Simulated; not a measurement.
**96-atom supercell of wurtzite GaAs**

What do PBEsol, HSE06 and r²SCAN give for the perfect crystal in this cell, and at what cost?

All numbers are computed with an electronic-structure code (PAW, plane waves).

## (1) Starting point

96 atoms (48 Ga, 48 As); a = 11.967 Å, b = 13.818 Å, c = 13.141 Å, α = 90.00°, β = 90.00°, γ = 90.00°.

Plan of the steps: (2) PBEsol single point at the Γ point alone, on 1 × NVIDIA GB300 Max-Q with 8 threads of Arm Neoverse-V2; (3) HSE06 single point at the Γ point alone, on 1 × NVIDIA GB300 Max-Q with 8 threads of Arm Neoverse-V2; (4) r²SCAN single point at the Γ point alone, on 1 × NVIDIA GB300 Max-Q with 8 threads of Arm Neoverse-V2.

## (2) PBEsol on the given atoms

in.yaml reads:

```yaml
crystal:
  lattice:
    - [11.966775, 0.000000, 0.000000]
    - [-0.000002, 13.818044, 0.000000]
    - [0.000000, 0.000000, 13.140954]
  atoms:
    - { symbol: Ga, position: [0.000000, 0.166667, 0.000235] }
    - { symbol: Ga, position: [0.000000, 0.166667, 0.500235] }
    - { symbol: Ga, position: [0.333333, 0.166667, 0.000235] }
    - { symbol: Ga, position: [0.333333, 0.166667, 0.500235] }
    - { symbol: Ga, position: [0.166667, 0.416667, 0.000235] }
    - { symbol: Ga, position: [0.166667, 0.416667, 0.500235] }
    - { symbol: Ga, position: [0.000000, 0.666667, 0.000235] }
    - { symbol: Ga, position: [0.000000, 0.666667, 0.500235] }
    - { symbol: Ga, position: [0.666667, 0.166667, 0.000235] }
    - { symbol: Ga, position: [0.666667, 0.166667, 0.500235] }
    - { symbol: Ga, position: [0.500000, 0.416667, 0.000235] }
    - { symbol: Ga, position: [0.500000, 0.416667, 0.500235] }
    - { symbol: Ga, position: [0.333333, 0.666667, 0.000235] }
    - { symbol: Ga, position: [0.333333, 0.666667, 0.500235] }
    - { symbol: Ga, position: [0.166667, 0.916667, 0.000235] }
    - { symbol: Ga, position: [0.166667, 0.916667, 0.500235] }
    - { symbol: Ga, position: [0.833333, 0.416667, 0.000235] }
    - { symbol: Ga, position: [0.833333, 0.416667, 0.500235] }
    - { symbol: Ga, position: [0.666667, 0.666667, 0.000235] }
    - { symbol: Ga, position: [0.666667, 0.666667, 0.500235] }
    - { symbol: Ga, position: [0.500000, 0.916667, 0.000235] }
    - { symbol: Ga, position: [0.500000, 0.916667, 0.500235] }
    - { symbol: Ga, position: [0.833333, 0.916667, 0.000235] }
    - { symbol: Ga, position: [0.833333, 0.916667, 0.500235] }
    - { symbol: Ga, position: [0.166667, 0.083333, 0.250235] }
    - { symbol: Ga, position: [0.166667, 0.083333, 0.750235] }
    - { symbol: Ga, position: [0.000000, 0.333333, 0.250235] }
    - { symbol: Ga, position: [0.000000, 0.333333, 0.750235] }
    - { symbol: Ga, position: [0.500000, 0.083333, 0.250235] }
    - { symbol: Ga, position: [0.500000, 0.083333, 0.750235] }
    - { symbol: Ga, position: [0.333333, 0.333333, 0.250235] }
    - { symbol: Ga, position: [0.333333, 0.333333, 0.750235] }
    - { symbol: Ga, position: [0.166667, 0.583333, 0.250235] }
    - { symbol: Ga, position: [0.166667, 0.583333, 0.750235] }
    - { symbol: Ga, position: [0.000000, 0.833333, 0.250235] }
    - { symbol: Ga, position: [0.000000, 0.833333, 0.750235] }
    - { symbol: Ga, position: [0.833333, 0.083333, 0.250235] }
    - { symbol: Ga, position: [0.833333, 0.083333, 0.750235] }
    - { symbol: Ga, position: [0.666667, 0.333333, 0.250235] }
    - { symbol: Ga, position: [0.666667, 0.333333, 0.750235] }
    - { symbol: Ga, position: [0.500000, 0.583333, 0.250235] }
    - { symbol: Ga, position: [0.500000, 0.583333, 0.750235] }
    - { symbol: Ga, position: [0.333333, 0.833333, 0.250235] }
    - { symbol: Ga, position: [0.333333, 0.833333, 0.750235] }
    - { symbol: Ga, position: [0.833333, 0.583333, 0.250235] }
    - { symbol: Ga, position: [0.833333, 0.583333, 0.750235] }
    - { symbol: Ga, position: [0.666667, 0.833333, 0.250235] }
    - { symbol: Ga, position: [0.666667, 0.833333, 0.750235] }
    - { symbol: As, position: [0.000000, 0.166667, 0.187265] }
    - { symbol: As, position: [0.000000, 0.166667, 0.687265] }
    - { symbol: As, position: [0.333333, 0.166667, 0.187265] }
    - { symbol: As, position: [0.333333, 0.166667, 0.687265] }
    - { symbol: As, position: [0.166667, 0.416667, 0.187265] }
    - { symbol: As, position: [0.166667, 0.416667, 0.687265] }
    - { symbol: As, position: [0.000000, 0.666667, 0.187265] }
    - { symbol: As, position: [0.000000, 0.666667, 0.687265] }
    - { symbol: As, position: [0.666667, 0.166667, 0.187265] }
    - { symbol: As, position: [0.666667, 0.166667, 0.687265] }
    - { symbol: As, position: [0.500000, 0.416667, 0.187265] }
    - { symbol: As, position: [0.500000, 0.416667, 0.687265] }
    - { symbol: As, position: [0.333333, 0.666667, 0.187265] }
    - { symbol: As, position: [0.333333, 0.666667, 0.687265] }
    - { symbol: As, position: [0.166667, 0.916667, 0.187265] }
    - { symbol: As, position: [0.166667, 0.916667, 0.687265] }
    - { symbol: As, position: [0.833333, 0.416667, 0.187265] }
    - { symbol: As, position: [0.833333, 0.416667, 0.687265] }
    - { symbol: As, position: [0.666667, 0.666667, 0.187265] }
    - { symbol: As, position: [0.666667, 0.666667, 0.687265] }
    - { symbol: As, position: [0.500000, 0.916667, 0.187265] }
    - { symbol: As, position: [0.500000, 0.916667, 0.687265] }
    - { symbol: As, position: [0.833333, 0.916667, 0.187265] }
    - { symbol: As, position: [0.833333, 0.916667, 0.687265] }
    - { symbol: As, position: [0.166667, 0.083333, 0.437265] }
    - { symbol: As, position: [0.166667, 0.083333, 0.937265] }
    - { symbol: As, position: [0.000000, 0.333333, 0.437265] }
    - { symbol: As, position: [0.000000, 0.333333, 0.937265] }
    - { symbol: As, position: [0.500000, 0.083333, 0.437265] }
    - { symbol: As, position: [0.500000, 0.083333, 0.937265] }
    - { symbol: As, position: [0.333333, 0.333333, 0.437265] }
    - { symbol: As, position: [0.333333, 0.333333, 0.937265] }
    - { symbol: As, position: [0.166667, 0.583333, 0.437265] }
    - { symbol: As, position: [0.166667, 0.583333, 0.937265] }
    - { symbol: As, position: [0.000000, 0.833333, 0.437265] }
    - { symbol: As, position: [0.000000, 0.833333, 0.937265] }
    - { symbol: As, position: [0.833333, 0.083333, 0.437265] }
    - { symbol: As, position: [0.833333, 0.083333, 0.937265] }
    - { symbol: As, position: [0.666667, 0.333333, 0.437265] }
    - { symbol: As, position: [0.666667, 0.333333, 0.937265] }
    - { symbol: As, position: [0.500000, 0.583333, 0.437265] }
    - { symbol: As, position: [0.500000, 0.583333, 0.937265] }
    - { symbol: As, position: [0.333333, 0.833333, 0.437265] }
    - { symbol: As, position: [0.333333, 0.833333, 0.937265] }
    - { symbol: As, position: [0.833333, 0.583333, 0.437265] }
    - { symbol: As, position: [0.833333, 0.583333, 0.937265] }
    - { symbol: As, position: [0.666667, 0.833333, 0.437265] }
    - { symbol: As, position: [0.666667, 0.833333, 0.937265] }
kpoints:
  mp_grid: { grid: [1, 1, 1] }
hamiltonian:
  xc: pbesol
scf:
  occupations: { method: fermi_dirac, width: 0.01 }
output:
  forces: true
  eigenvalues: true
  stress: true
  populations: true
  eigenstates: { kpoints: [[0, 0, 0]], e_range: [-6.0, 6.0], localisation: true }
```

On the command line:

```console
$ dft run in.yaml --threads 8 --pin off --max-ram 118750MiB --runs-dir r --events-out ev --progress --plain --backend cuda --devices 0,
```

## (3) Single point with HSE06

in.yaml, as its differences from that of step 2:

```diff
@@ -105,3 +105,3 @@
 hamiltonian:
-  xc: pbesol
+  xc: hse06
 scf:
@@ -111,3 +111,2 @@
   eigenvalues: true
-  stress: true
   populations: true
```

## (4) r²SCAN on the same atoms

in.yaml, as its differences from that of step 3:

```diff
@@ -105,3 +105,3 @@
 hamiltonian:
-  xc: hse06
+  xc: r2scan
 scf:
```

Q: Predict the outcome of this session. Wanted: for each run, top filled to lowest empty; energy; pressure.

As calculated:

```
 level           time  top filled to lowest empty (eV)  energy (eV/atom)  pressure (GPa)
PBEsol      6 s (GPU)                             0.42        -4278.3620           -0.02
 HSE06  2.6 min (GPU)                             1.43        -4320.7424               -
r²SCAN    9.4 s (GPU)                             1.01        -4327.8161               -
```

**What this shows.** At the same k points, PBEsol gives a spacing 1.01 eV smaller and r²SCAN gives a spacing 0.42 eV smaller than the 1.43 eV of HSE06. The HSE06 single point took about 26 times as long as the PBEsol one on the same kind of device. No spin–orbit coupling is included; with elements this heavy it would shift the edges. With one k point the spacing samples only the states that fold onto it, so it can exceed the gap over the zone.
